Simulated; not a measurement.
# Sr3Y: one candidate structure

Where does Sr3Y go from the start given, Cu3Au (L1_2) type (Pm-3m, No. 221)?

Method: DFT r2SCAN, scalar-relativistic, plane waves, PAW.

## Step 1: Starting point

It takes space group Pm-3m (No. 221, cubic). The conventional cell has a = 4.955 Å, b = 4.955 Å, c = 4.955 Å, α = 90.00°, β = 90.00°, γ = 90.00°. Around Sr (site symmetry 4/mmm) lie 8 Sr at 3.50 Å and 4 Y at 3.50 Å. Around Y (site symmetry m-3m) lie 12 Sr at 3.50 Å.

Structure file:

```xyz
4
Lattice="4.9550 0.0000 0.0000 0.0000 4.9550 0.0000 0.0000 0.0000 4.9550" Properties=species:S:1:pos:R:3 pbc="T T T"
Sr    0.0000    2.4775    2.4775
Sr    2.4775    0.0000    2.4775
Sr    2.4775    2.4775    0.0000
Y     0.0000    0.0000    0.0000
```

## Step 2: Quick check of gap, pressure and forces

input.yaml reads:

```yaml
crystal:
  lattice:
    - [4.9549724162, 0.0, 0.0]
    - [0.0, 4.9549724162, 0.0]
    - [0.0, 0.0, 4.9549724162]
  atoms:
    - { symbol: Sr, position: [0.0, 0.5, 0.5] }
    - { symbol: Sr, position: [0.5, 0.0, 0.5] }
    - { symbol: Sr, position: [0.5, 0.5, 0.0] }
    - { symbol: "Y", position: [0.0, 0.0, 0.0] }
basis:
  ecutwfc: 500
kpoints:
  mp_grid: { grid: [4, 4, 4] }
hamiltonian:
  xc: r2scan
scf:
  occupations: { method: gaussian, width: 0.1 }
  lower_state_search: "off"
output:
  forces: true
  stress: true
  eigenvalues: true
```

Launch:

```bash
dft run input.yaml --threads 1 --pin off --max-ram 2560MiB --backend cpu --events-out ev --progress --plain --runs-dir out
```

Log, shortened:

```text
[...]
SCF converged after 9 iterations
Free energy (F): -14521.687674 eV
[...]
E sigma→0 (E₀):  -14521.666869 eV
Entropy (-TS):   -0.041611 eV (-10.403 meV/atom)
Fermi energy:    10.453154 eV
[...]
--- Forces (eV/Å), atoms counted from 1 ---
  atom   1  Sr     0.00000000     0.00000000     0.00000000
  atom   2  Sr    -0.00000000    -0.00000000     0.00000000
  atom   3  Sr    -0.00000000    -0.00000000     0.00000000
  atom   4  Y     -0.00000000     0.00000000    -0.00000000
[...]
--- Stress (GPa, compression-positive) ---
       14.235861       0.000000      -0.000000
       -0.000000      14.235861       0.000000
        0.000000       0.000000      14.235861
  P = ⅓ Tr σ = 14.2359 GPa (142.359 kbar)
--- Band table (eV; the first three rows and the last of 10) ---
  k-point 0: bands = ["-33.9069", "-26.3827", "-26.1948", "-26.1948", "-13.3343", "-13.3343", "-13.3343", "-8.2577", "-8.2577", "-8.2577", "-7.6903", "-7.6903", "-7.6903", "-7.4069", "-7.4069", "-7.4069", "5.9114", "8.6187", "8.6187", "8.7332", "9.8449", "9.8449", "9.8449", "13.4006", "13.4006"]
[...]
```

Wall time 14 s (1 thread of Intel Xeon Platinum 8259CL at 2.50GHz (Skylake/Cascade Lake), shared host); peak memory 0.68 GiB.

Read-out: pressure 14.2 GPa, largest force 0.00 eV/Å, gap on this mesh none (metal). With stress or forces this large, a rough relaxation on a coarse mesh goes ahead of the careful one.

(Part 1 of 4 ends here.)
